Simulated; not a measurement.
# TaBe2: a trial structure relaxed, part 2 of 2

Aim: relax TaBe2 from this start, Th2Ag type (I4/mcm, No. 140), and see where it ends.

DFT PBE, scalar-relativistic, plane waves, PAW. The steps go on from the part before.

**4. Relaxing cell and atoms (candidate A)**

The input, input.yaml:

```yaml
crystal:
  lattice:
    - [-2.0840983644, 2.0840983644, 4.132059734]
    - [2.0840983644, -2.0840983644, 4.132059734]
    - [2.0840983644, 2.0840983644, -4.132059734]
  atoms:
    - { symbol: Ta, position: [0.75, 0.75, 0.0] }
    - { symbol: Ta, position: [0.25, 0.25, 0.0] }
    - { symbol: Be, position: [0.174094999, 0.674094999, 0.8481899981] }
    - { symbol: Be, position: [0.674094999, 0.825905001, 0.5] }
    - { symbol: Be, position: [0.825905001, 0.325905001, 0.1518100019] }
    - { symbol: Be, position: [0.325905001, 0.174094999, 0.5] }
basis:
  ecutwfc: 420
kpoints:
  mp_grid: { grid: [12, 12, 12] }
hamiltonian:
  xc: pbe
scf:
  occupations: { method: gaussian, width: 0.1 }
output:
  forces: true
  stress: true
  eigenvalues: true
  write_density: true
  write_potential: true
  elf: true
  volumetric_format: npy
relax:
  adjacent_minimum: "off"
  f_tol: 0.01
  max_steps: 80
  cell: { stress_tol: 0.05 }
```

The run is started by

```bash
$ dft run input.yaml --threads 1 --pin off --max-ram 2560MiB --backend cpu --events-out ev --progress --plain --runs-dir out
```

Output:

```text
Warning: RAYON_NUM_THREADS=1 ignored (pool sized by the plan → 1); use --threads N
[... 9 set-up lines as earlier in the session ...]
Crystal: 6 atoms, lattice volume = 71.790 Å³
Basis set: ecut = 420 eV, 1401 PW (Γ), exchange–correlation on 72×72×72 points (8 copies of the dense FFT grid, shifted against one another)
Bands: 23, of which v1, the nominal top of the filled ones, is band 17 counted from 1 (16 counted from 0)
[... 1 set-up line as earlier in the session ...]
Space group: I4/mcm (ITA 140), of the structure as read, at distance tolerance 4.2e-5 Å
k-points: 163 of 1728
[... 8 set-up lines as earlier in the session ...]
SCF iter   1: F=—  HF=-20233.849945 eV  |F-HF|=—  |Δ(HF+E_count)|=         —  Δρ=6.46e-3  dr2=6.66e-2  ethr=1.77e-3  ⟨swp⟩=6.0  Hψ=18609  notcnv=0
preconditioner: auto → Kerker (q_TF=auto, 2.409 Å⁻¹)  [metal: Δε(μ)=0.003 eV  Ē_g=5.206 eV  σ=0.100 eV  W_gap=0.01  n_scr=14 (ndim 8)  ℏωp=18.6 eV  f_vac=0.000  D(μ)=2.83/eV (n_scr^D=22)]
SCF iter   2: F=—  HF=-20233.839211 eV  |F-HF|=—  |Δ(HF+E_count)|=   1.07e-2  Δρ=3.49e-3  dr2=1.69e-2  ethr=1.96e-4  ⟨swp⟩=1.0  Hψ=5053  notcnv=0
SCF iter   3: F=—  HF=-20233.834735 eV  |F-HF|=—  |Δ(HF+E_count)|=   4.48e-3  Δρ=6.09e-4  dr2=5.90e-4  ethr=4.98e-5  ⟨swp⟩=2.4  Hψ=4740  notcnv=0
SCF iter   4: F=—  HF=-20233.834600 eV  |F-HF|=—  |Δ(HF+E_count)|=   1.35e-4  Δρ=1.41e-4  dr2=1.28e-5  ethr=1.73e-6  ⟨swp⟩=2.0  Hψ=4979  notcnv=0
SCF iter   5: F=—  HF=-20233.834611 eV  |F-HF|=—  |Δ(HF+E_count)|=   1.07e-5  Δρ=1.65e-5  dr2=2.02e-7  ethr=3.76e-8  ⟨swp⟩=2.1  Hψ=5258  notcnv=0
SCF iter   6: F=-20233.834611 eV  HF=-20233.834611 eV  |F-HF|=9.09e-10  |Δ(HF+E_count)|=   1.97e-8  Δρ=2.91e-6  dr2=6.00e-9  ethr=2.94e-10  ⟨swp⟩=11.8  Hψ=24980  notcnv=0
SCF 1 converged in 6 iterations: F = -20233.834611 eV  dr2 = 6.00e-9
relax step   1: F+E_penalty+E_count = -20233.83461096 eV  Δ(F+E_penalty+E_count) = +0.000e0 eV  max|allowed force component| = 4.405e-3 eV/Å  Δτ_max = 0.0000 Å  P = -0.082 GPa  Ω = 71.790 Å³  (6 SCF iters, dr2 threshold 1.00e-7 eV, accepted)
Crystal: 6 atoms, lattice volume = 71.776 Å³
Initial density: handed on by an earlier stage of this run
Initial wavefunctions: those handed on with the density
iter 1 solved again at ethr=2.91e-7 eV; its pass at ethr=3.10e-3 eV (dr2=9.91e-5 eV) is discarded
SCF iter   1: F=—  HF=-20233.835074 eV  |F-HF|=—  |Δ(HF+E_count)|=         —  Δρ=4.20e-4  dr2=1.28e-4  ethr=2.91e-7  ⟨swp⟩=2.5  Hψ=20029  notcnv=0
preconditioner: auto → Kerker (q_TF=auto, 2.409 Å⁻¹)  [metal: Δε(μ)=0.009 eV  Ē_g=5.239 eV  σ=0.100 eV  W_gap=0.05  n_scr=14 (ndim 8)  ℏωp=18.6 eV  f_vac=0.000  D(μ)=2.85/eV (n_scr^D=22)]
SCF iter   2: F=—  HF=-20233.835066 eV  |F-HF|=—  |Δ(HF+E_count)|=   8.29e-6  Δρ=2.49e-4  dr2=4.64e-5  ethr=2.91e-7  ⟨swp⟩=1.0  Hψ=3749  notcnv=0
SCF iter   3: F=—  HF=-20233.835052 eV  |F-HF|=—  |Δ(HF+E_count)|=   1.39e-5  Δρ=2.60e-5  dr2=6.09e-7  ethr=1.36e-7  ⟨swp⟩=2.5  Hψ=5221  notcnv=0
iter 4 did not close the SCF: its close was put off for the readings that it lacked (scf_convergence_deferred on its scf_iter line)
SCF iter   4: F=-20233.835051 eV  HF=-20233.835051 eV  |F-HF|=5.54e-9  |Δ(HF+E_count)|=   1.57e-7  Δρ=6.63e-6  dr2=2.20e-8  ethr=1.79e-9  ⟨swp⟩=2.0  Hψ=5176  notcnv=0
iter 5 did not close the SCF: its close was put off for the readings that it lacked (scf_convergence_deferred on its scf_iter line)
SCF iter   5: F=-20233.835051 eV  HF=-20233.835051 eV  |F-HF|=3.57e-10  |Δ(HF+E_count)|=   2.44e-9  Δρ=1.15e-6  dr2=1.15e-9  ethr=6.48e-11  ⟨swp⟩=2.4  Hψ=5149  notcnv=0
SCF iter   6: F=-20233.835051 eV  HF=-20233.835051 eV  |F-HF|=3.27e-11  |Δ(HF+E_count)|=  2.00e-10  Δρ=2.46e-7  dr2=6.47e-11  ethr=3.37e-12  ⟨swp⟩=4.2  Hψ=18040  notcnv=0
SCF 2 converged in 6 iterations: F = -20233.835051 eV  dr2 = 6.47e-11
relax step   2: F+E_penalty+E_count = -20233.83505150 eV  Δ(F+E_penalty+E_count) = -4.405e-4 eV  max|allowed force component| = 4.989e-3 eV/Å  Δτ_max = 0.0002 Å  P = -0.095 GPa  Ω = 71.776 Å³  energy of the carried Pulay correction = +1.801e-6 eV  (6 SCF iters, dr2 threshold 2.66e-7 eV, accepted)
Crystal: 6 atoms, lattice volume = 71.638 Å³
iter 1 solved again at ethr=3.53e-7 eV; its pass at ethr=3.10e-3 eV (dr2=1.20e-4 eV) is discarded
SCF iter   1: F=—  HF=-20233.835197 eV  |F-HF|=—  |Δ(HF+E_count)|=         —  Δρ=3.98e-4  dr2=1.30e-4  ethr=3.53e-7  ⟨swp⟩=2.0  Hψ=19857  notcnv=0
preconditioner: auto → Kerker (q_TF=auto, 2.410 Å⁻¹)  [metal: Δε(μ)=0.008 eV  Ē_g=5.250 eV  σ=0.100 eV  W_gap=0.05  n_scr=14 (ndim 8)  ℏωp=18.6 eV  f_vac=0.000  D(μ)=2.87/eV (n_scr^D=22)]
SCF iter   2: F=—  HF=-20233.835172 eV  |F-HF|=—  |Δ(HF+E_count)|=   2.53e-5  Δρ=2.29e-4  dr2=4.16e-5  ethr=3.53e-7  ⟨swp⟩=1.0  Hψ=3749  notcnv=0
SCF iter   3: F=—  HF=-20233.835174 eV  |F-HF|=—  |Δ(HF+E_count)|=   1.71e-6  Δρ=2.65e-5  dr2=6.05e-7  ethr=1.22e-7  ⟨swp⟩=2.5  Hψ=4887  notcnv=0
iter 4 did not close the SCF: its close was put off for the readings that it lacked (scf_convergence_deferred on its scf_iter line)
SCF iter   4: F=-20233.835173 eV  HF=-20233.835173 eV  |F-HF|=7.94e-9  |Δ(HF+E_count)|=   2.15e-7  Δρ=5.70e-6  dr2=1.98e-8  ethr=1.78e-9  ⟨swp⟩=2.2  Hψ=4828  notcnv=0
iter 5 did not close the SCF: its close was put off for the readings that it lacked (scf_convergence_deferred on its scf_iter line)
SCF iter   5: F=-20233.835173 eV  HF=-20233.835173 eV  |F-HF|=5.64e-10  |Δ(HF+E_count)|=   3.33e-9  Δρ=1.04e-6  dr2=1.12e-9  ethr=5.83e-11  ⟨swp⟩=2.2  Hψ=5274  notcnv=0
SCF iter   6: F=-20233.835173 eV  HF=-20233.835173 eV  |F-HF|=1.46e-11  |Δ(HF+E_count)|=  2.58e-10  Δρ=2.03e-7  dr2=3.32e-11  ethr=3.29e-12  ⟨swp⟩=4.6  Hψ=18312  notcnv=0
SCF 3 converged in 6 iterations: F = -20233.835173 eV  dr2 = 3.32e-11
relax step   3: F+E_penalty+E_count = -20233.83517328 eV  Δ(F+E_penalty+E_count) = -1.218e-4 eV  max|allowed force component| = 2.729e-3 eV/Å  Δτ_max = 0.0010 Å  P = +0.140 GPa  Ω = 71.638 Å³  energy of the carried Pulay correction = +3.931e-5 eV  (6 SCF iters, accepted)
Crystal: 6 atoms, lattice volume = 71.729 Å³
iter 1 solved again at ethr=8.57e-8 eV; its pass at ethr=3.10e-3 eV (dr2=2.91e-5 eV) is discarded
SCF iter   1: F=—  HF=-20233.835168 eV  |F-HF|=—  |Δ(HF+E_count)|=         —  Δρ=1.10e-4  dr2=2.87e-5  ethr=8.57e-8  ⟨swp⟩=2.0  Hψ=19844  notcnv=0
preconditioner: auto → Kerker (q_TF=auto, 2.409 Å⁻¹)  [metal: Δε(μ)=0.007 eV  Ē_g=5.243 eV  σ=0.100 eV  W_gap=0.04  n_scr=14 (ndim 8)  ℏωp=18.6 eV  f_vac=0.000  D(μ)=2.88/eV (n_scr^D=22)]
SCF iter   2: F=—  HF=-20233.835179 eV  |F-HF|=—  |Δ(HF+E_count)|=   1.07e-5  Δρ=5.90e-5  dr2=7.94e-6  ethr=8.44e-8  ⟨swp⟩=1.0  Hψ=3756  notcnv=0
SCF iter   3: F=—  HF=-20233.835177 eV  |F-HF|=—  |Δ(HF+E_count)|=   2.00e-6  Δρ=9.84e-6  dr2=1.76e-7  ethr=2.34e-8  ⟨swp⟩=2.1  Hψ=4733  notcnv=0
iter 4 did not close the SCF: its close was put off for the readings that it lacked (scf_convergence_deferred on its scf_iter line)
SCF iter   4: F=-20233.835177 eV  HF=-20233.835177 eV  |F-HF|=3.47e-9  |Δ(HF+E_count)|=   5.57e-8  Δρ=2.34e-6  dr2=6.07e-9  ethr=5.19e-10  ⟨swp⟩=2.0  Hψ=5089  notcnv=0
iter 5 did not close the SCF: its close was put off for the readings that it lacked (scf_convergence_deferred on its scf_iter line)
SCF iter   5: F=-20233.835177 eV  HF=-20233.835177 eV  |F-HF|=9.09e-11  |Δ(HF+E_count)|=   1.39e-9  Δρ=4.09e-7  dr2=1.83e-10  ethr=1.79e-11  ⟨swp⟩=2.0  Hψ=4973  notcnv=0
SCF iter   6: F=-20233.835177 eV  HF=-20233.835177 eV  |F-HF|=7.28e-12  |Δ(HF+E_count)|=  2.18e-11  Δρ=6.06e-8  dr2=2.49e-12  ethr=1.00e-12  ⟨swp⟩=4.8  Hψ=17316  notcnv=0
SCF 4 converged in 6 iterations: F = -20233.835177 eV  dr2 = 2.49e-12
relax step   4: F+E_penalty+E_count = -20233.83517666 eV  Δ(F+E_penalty+E_count) = -3.373e-6 eV  max|allowed force component| = 2.081e-3 eV/Å  Δτ_max = 0.0002 Å  P = -0.044 GPa  Ω = 71.729 Å³  energy of the carried Pulay correction = +1.324e-5 eV  (6 SCF iters, accepted)
Crystal: 6 atoms, lattice volume = 71.707 Å³
iter 1 solved again at ethr=8.26e-9 eV; its pass at ethr=3.10e-3 eV (dr2=2.81e-6 eV) is discarded
SCF iter   1: F=—  HF=-20233.835173 eV  |F-HF|=—  |Δ(HF+E_count)|=         —  Δρ=5.39e-5  dr2=3.19e-6  ethr=8.26e-9  ⟨swp⟩=2.0  Hψ=19848  notcnv=0
preconditioner: auto → Kerker (q_TF=auto, 2.409 Å⁻¹)  [metal: Δε(μ)=0.006 eV  Ē_g=5.245 eV  σ=0.100 eV  W_gap=0.04  n_scr=14 (ndim 8)  ℏωp=18.6 eV  f_vac=0.000  D(μ)=2.87/eV (n_scr^D=22)]
SCF iter   2: F=—  HF=-20233.835188 eV  |F-HF|=—  |Δ(HF+E_count)|=   1.52e-5  Δρ=3.29e-5  dr2=1.20e-6  ethr=8.26e-9  ⟨swp⟩=1.0  Hψ=3749  notcnv=0
SCF iter   3: F=—  HF=-20233.835188 eV  |F-HF|=—  |Δ(HF+E_count)|=   3.91e-7  Δρ=4.10e-6  dr2=1.88e-8  ethr=3.53e-9  ⟨swp⟩=2.0  Hψ=5067  notcnv=0
iter 4 did not close the SCF: its close was put off for the readings that it lacked (scf_convergence_deferred on its scf_iter line)
SCF iter   4: F=-20233.835188 eV  HF=-20233.835188 eV  |F-HF|=1.86e-10  |Δ(HF+E_count)|=   6.90e-9  Δρ=1.13e-6  dr2=8.00e-10  ethr=5.53e-11  ⟨swp⟩=2.0  Hψ=5178  notcnv=0
iter 5 did not close the SCF: its close was put off for the readings that it lacked (scf_convergence_deferred on its scf_iter line)
SCF iter   5: F=-20233.835188 eV  HF=-20233.835188 eV  |F-HF|=0.00e0  |Δ(HF+E_count)|=  9.82e-11  Δρ=2.04e-7  dr2=2.94e-11  ethr=2.35e-12  ⟨swp⟩=2.6  Hψ=5668  notcnv=0
SCF iter   6: F=-20233.835188 eV  HF=-20233.835188 eV  |F-HF|=3.64e-12  |Δ(HF+E_count)|=    0.00e0  Δρ=2.85e-8  dr2=6.31e-13  ethr=1.00e-12  ⟨swp⟩=4.0  Hψ=15233  notcnv=0
SCF 5 converged in 6 iterations: F = -20233.835188 eV  dr2 = 6.31e-13
relax step   5: F+E_penalty+E_count = -20233.83518757 eV  Δ(F+E_penalty+E_count) = -1.091e-5 eV  max|allowed force component| = 1.406e-3 eV/Å  Δτ_max = 0.0003 Å  P = +0.009 GPa  Ω = 71.707 Å³  energy of the carried Pulay correction = +1.981e-5 eV  (6 SCF iters, accepted)
Initial wavefunctions: pseudopotential atomic-orbital guess (no wavefunctions were taken with the density)
iter 1 solved again at ethr=1.29e-6 eV; its pass at ethr=3.10e-3 eV (dr2=4.39e-4 eV) is discarded
SCF iter   1: F=—  HF=-20233.835153 eV  |F-HF|=—  |Δ(HF+E_count)|=         —  Δρ=6.60e-6  dr2=6.99e-9  ethr=1.29e-6  ⟨swp⟩=2.6  Hψ=27021  notcnv=0
eigensolver tolerance schedule: the retry pair's looser diagonalisation over-reported the residual by 62882.48 of it (diagonalisation noise at an unbounded share of the residual, at the tolerance the schedule requests for it); recorded, not acted on — ethr = c·dr2/N_el stays at c = 1.0e-1
preconditioner: auto → Kerker (q_TF=auto, 2.409 Å⁻¹)  [metal: Δε(μ)=0.007 eV  Ē_g=5.245 eV  σ=0.100 eV  W_gap=0.04  n_scr=14 (ndim 8)  ℏωp=18.6 eV  f_vac=0.000  D(μ)=2.87/eV (n_scr^D=22)]
SCF iter   2: F=—  HF=-20233.835169 eV  |F-HF|=—  |Δ(HF+E_count)|=   1.52e-5  Δρ=3.23e-6  dr2=1.25e-9  ethr=2.06e-11  ⟨swp⟩=3.4  Hψ=8170  notcnv=0
SCF iter   3: F=—  HF=-20233.835169 eV  |F-HF|=—  |Δ(HF+E_count)|=   1.77e-9  Δρ=1.61e-6  dr2=3.62e-10  ethr=3.68e-12  ⟨swp⟩=1.0  Hψ=3760  notcnv=0
iter 4 did not close the SCF: its close was put off for the readings that it lacked (scf_convergence_deferred on its scf_iter line)
SCF iter   4: F=-20233.835169 eV  HF=-20233.835169 eV  |F-HF|=7.28e-12  |Δ(HF+E_count)|=  5.86e-10  Δρ=1.20e-7  dr2=1.76e-11  ethr=1.07e-12  ⟨swp⟩=2.7  Hψ=5995  notcnv=0
iter 5 did not close the SCF: its close was put off for the readings that it lacked (scf_convergence_deferred on its scf_iter line)
SCF iter   5: F=-20233.835169 eV  HF=-20233.835169 eV  |F-HF|=1.82e-11  |Δ(HF+E_count)|=  3.64e-12  Δρ=5.55e-8  dr2=4.24e-12  ethr=1.00e-12  ⟨swp⟩=1.0  Hψ=3749  notcnv=0
iter 6 did not close the SCF: its close was put off for the readings that it lacked (scf_convergence_deferred on its scf_iter line)
SCF iter   6: F=-20233.835169 eV  HF=-20233.835169 eV  |F-HF|=3.64e-12  |Δ(HF+E_count)|=    0.00e0  Δρ=2.48e-8  dr2=8.02e-13  ethr=1.00e-12  ⟨swp⟩=1.0  Hψ=3749  notcnv=0
iter 7 did not close the SCF: its close was put off for the readings that it lacked (scf_convergence_deferred on its scf_iter line)
SCF iter   7: F=-20233.835169 eV  HF=-20233.835169 eV  |F-HF|=3.64e-12  |Δ(HF+E_count)|=  7.28e-12  Δρ=4.00e-9  dr2=1.88e-14  ethr=1.00e-12  ⟨swp⟩=1.0  Hψ=3749  notcnv=0
SCF iter   8: F=-20233.835169 eV  HF=-20233.835169 eV  |F-HF|=3.64e-12  |Δ(HF+E_count)|=  7.28e-12  Δρ=9.36e-10  dr2=1.17e-15  ethr=1.00e-12  ⟨swp⟩=2.9  Hψ=10183  notcnv=0
SCF 6 converged in 8 iterations: F = -20233.835169 eV  dr2 = 1.17e-15
relax step   6: F+E_penalty+E_count = -20233.83516851 eV  Δ(F+E_penalty+E_count) = +1.906e-5 eV  max|allowed force component| = 1.408e-3 eV/Å  Δτ_max = 0.0000 Å  P = +0.008 GPa  Ω = 71.707 Å³  stress off target by 1.05e-2 GPa  SCF on the basis re-selected at this cell (its energy is not comparable with the rows above)  (8 SCF iters)
basis re-selected at this cell: Δ(F+E_penalty+E_count) = +1.906e-5 eV, ΔP = -0.000 GPa vs the last step (what re-selecting the basis moved, of the pressure what is left beyond the Pulay correction that the steps carried, after the strain that the cell walked since its last selection, with what the two solves' SCF thresholds leave and, on support functions, any second-order correction that the steps lacked; it is no measure of the basis error at this ecutwfc). This SCF's stress stands 1.05e-2 GPa from its target on what of the cell is left free (relax.cell.stress_tol is 5.00e-2 GPa) and its largest allowed force component is 1.41e-3 eV/Å (relax.f_tol is 1.00e-2 eV/Å): within both
SCF converged after 8 iterations
Free energy (F): -20233.835169 eV
Harris-Foulkes:  -20233.835169 eV  (|F-HF|=3.64e-12)
Internal energy: -20233.820797 eV  (E = F + TS)
E sigma→0 (E₀):  -20233.827983 eV
Entropy (-TS):   -0.014372 eV (-2.395 meV/atom)
Fermi energy:    12.845081 eV
--- Per-component energies (eV) ---
  E_band       = -305.845198
  E_kinetic    = 812.299403
  E_local      = -1663.451747  (includes V_loc(G=0)·N_el)
  E_nonlocal   = 49.100611
  E_hartree    = 608.419853
  E_xc         = -514.254217
  E_vxc        = -488.923573  (∫ρ·V_xc dr)
  E_paw        = -17031.687225  (= ΣΔE_a)
  E_vpaw       = -231.709919  (= ΣTr[D̂ρ^β])
  E_aug_tail   = 0.000320  (compensation charges beyond the density's cutoff)
  E_ewald      = -2494.247794
  E_smearing   = -0.014372  (= −TS)
  E_closure    = 0.000000  (closes the sum)
  Σ components = -20233.835169   (vs F -20233.835169, Δ=0.00e0)
--- Forces (eV/Å), atoms counted from 1 ---
  atom   1  Ta     0.00000000     0.00000000     0.00000000
  atom   2  Ta     0.00000000     0.00000000     0.00000000
  atom   3  Be    -0.00140825    -0.00140825    -0.00000000
  atom   4  Be     0.00140825    -0.00140825     0.00000000
  atom   5  Be     0.00140825     0.00140825    -0.00000000
  atom   6  Be    -0.00140825     0.00140825     0.00000000
  max |Σ_I F_I| component: 6.94e-18 eV/Å
--- Stress (GPa, compression-positive) ---
        0.007011      -0.000000       0.000000
       -0.000000       0.007011      -0.000000
       -0.000000      -0.000000       0.010472
  P = ⅓ Tr σ = 0.0082 GPa (0.082 kbar)
--- Band table (eV; the first three rows and the last of 163) ---
  k-point 0: bands = ["-54.9178", "-54.8471", "-21.6529", "-21.6529", "-21.5416", "-21.4169", "-21.1082", "-21.1082", "3.3617", "9.4400", "9.4400", "9.5485", "9.6334", "9.6743", "10.8882", "10.9809", "11.0618", "14.4055", "15.0152", "15.0152", "15.7919", "15.7919", "16.4720"]
  k-point 1: bands = ["-54.9154", "-54.8495", "-21.6582", "-21.6144", "-21.5367", "-21.4216", "-21.1519", "-21.1046", "3.4799", "8.7859", "9.3100", "9.6632", "9.7495", "10.1756", "10.9635", "11.2182", "11.2344", "13.9029", "14.9803", "15.0911", "15.5969", "15.6784", "15.6829"]
  k-point 2: bands = ["-54.9090", "-54.8559", "-21.6725", "-21.5230", "-21.5079", "-21.4344", "-21.2697", "-21.0948", "3.8207", "8.0924", "9.0548", "9.9865", "10.0101", "10.4372", "10.6864", "11.8569", "12.0844", "12.8258", "14.7687", "14.8028", "14.9074", "15.4649", "15.4720"]
  k-point 162: bands = ["-54.9176", "-54.8474", "-21.6537", "-21.6537", "-21.5613", "-21.3964", "-21.1070", "-21.1070", "5.5370", "5.9495", "7.9761", "8.5457", "10.5868", "11.0734", "11.0734", "11.6341", "11.6341", "12.1716", "13.1065", "14.2491", "14.2491", "17.5156", "18.2746"]
--- Relaxed structure (5 steps of the walk, 5 accepted, 1 SCFs on fresh bases) ---
  F+E_penalty+E_count = -20233.83516851 eV   max|allowed force component| = 1.408e-3 eV/Å   (the final SCF, on the basis selected at the relaxed cell)
  cell:  # Å, volume = 71.7067 Å³
    - [-2.0792262434179882, 2.0792262434179882, 4.146639919031541]
    - [2.0792262434179882, -2.0792262434179882, 4.146639919031541]
    - [2.0792262434179882, 2.0792262434179882, -4.146639919031541]
  atoms:
    - { symbol: Ta, position: [0.75, 0.75, -2.1676083668553278e-21] }
    - { symbol: Ta, position: [0.25000000000000006, 0.25000000000000006, -2.1676083668553308e-21] }
    - { symbol: Be, position: [0.1740645936877435, 0.6740645936877435, 0.8481291873754869] }
    - { symbol: Be, position: [0.6740645936877435, 0.8259354063122567, 0.5] }
    - { symbol: Be, position: [0.8259354063122567, 0.32593540631225665, 0.15187081262451313] }
    - { symbol: Be, position: [0.3259354063122566, 0.17406459368774344, 0.5] }
```

It took 83 s on 1 thread of Intel Xeon Platinum 8488C (Sapphire Rapids), shared host; peak memory 0.57 GiB.

Step by step:

```
step  energy from step 1 (eV/cell)  largest force component (eV/Å)  pressure (GPa)  volume (Å³)
   1                        0.0000                          0.0044           -0.08        71.79
   2                       -0.0004                          0.0050           -0.09        71.78
   3                       -0.0006                          0.0027            0.14        71.64
   4                       -0.0006                          0.0021           -0.04        71.73
   5                       -0.0006                          0.0014            0.01        71.71
   6                       -0.0006                          0.0014            0.01        71.71
```

Step 1 is the start. Step 6 repeats the geometry before it on a plane-wave basis chosen anew for that cell, so its energy need not be comparable with the rows above.

Lengths and angles in the start's conventional setting:

|  | before | after | change |
| --- | --- | --- | --- |
| a (Å) | 4.168 | 4.158 | -0.2 % |
| b (Å) | 4.168 | 4.158 | -0.2 % |
| c (Å) | 8.264 | 8.293 | +0.4 % |
| volume (Å³/atom) | 11.96 | 11.95 | -0.1 % |
| shortest distance (Å) | 2.052 | 2.047 | -0.3 % |
| space group (0.01 Å) | I4/mcm | I4/mcm | same |

The run keeps the 16 symmetry operations of the start, so it could not have lowered the symmetry.

Axes a, b and c in the maps are those of this run's conventional cell (a, b, c = 4.158, 4.158, 8.293 Å).

Density in a lattice plane of the grid's cell (edges 4.16 and 4.16 Å, at 0.000 of the third edge), which holds Be.

Ten even steps from '0' (0.09 e/Å³) to '9' (0.30 e/Å³):
```
777888877788999999998877
778887543468999999999887
888986310147999999999888
899997410157999999877788
999998643468999998643468
999999877788899997410157
999999999888888986310147
999999999887778887543468
999999998877777888877788
999999998877677889999999
988777888877777889999999
986434578887778899999999
974101368988888899999999
975101479999888777899999
986434689999986434689999
888777899999975101479999
888899999999974101368988
778899999999986434578887
777889999999988777888877
677889999999999999998877
```
Columns run along the first of these edges and rows up along the second, over one cell in 24 and 20 even steps from the bottom left corner. Atoms in the plane (fractional): Be at (0.67, 0.17), Be at (0.83, 0.67), Be at (0.33, 0.83), Be at (0.17, 0.33).

ELF in the same plane.

Ten even steps from '0' (0.00) to '9' (0.71):
```
888875322246789999998888
888753100013789999988888
888741000002689998766667
899852000002699986432246
799863100014799863100014
699986432246899852000002
689998766667888741000002
789999988888888753100013
789999998888888875322246
877667788888888888776677
764222357888888889999998
731000135788888888999998
620000014788876666789998
620000025899864223468999
741000136899741000136899
864223468999620000025899
876666789998620000014788
888888999998731000135788
888889999998764222357888
888888776677877667788888
```
Columns run along the first of these edges and rows up along the second, over one cell in 24 and 20 even steps from the bottom left corner. Atoms in the plane (fractional): Be at (0.67, 0.17), Be at (0.83, 0.67), Be at (0.33, 0.83), Be at (0.17, 0.33).

Both are smooth fields of the valence electrons: close to the nuclei they are not physical.

Outside the cores ELF peaks at 0.72 beside Be, off the lines to its neighbours, 1.1 Å from Be.

**5. Results**

The summary covers parts 1 to 2.

Formation energies count from the elements, computed with the same settings in runs not shown here.

Rows marked E are candidates relaxed earlier by the same steps.

```
candidate                         start  space group at the end  atoms  volume (Å³/atom)  energy above the lowest (meV/atom)  gap on the mesh (eV)  formation energy (eV/atom)
        A  Th2Ag type (I4/mcm, No. 140)                  I4/mcm      6             11.95                                 0.0                  0.00                      +0.289
       E1   Cr2B type (I4/mcm, No. 140)                  I4/mcm      6             11.95                                 0.0                  0.00                      +0.289
```

**Reading.** A and E1 end within 0.1 meV/atom of each other in the same space group, most likely the same structure. The ranking holds among these candidates alone. The lowest formation energy here, +0.29 eV/atom, is positive, so the elements lie lower than the structures tried; another structure of the compound can lie lower. The runs treat Ta without spin-orbit coupling.
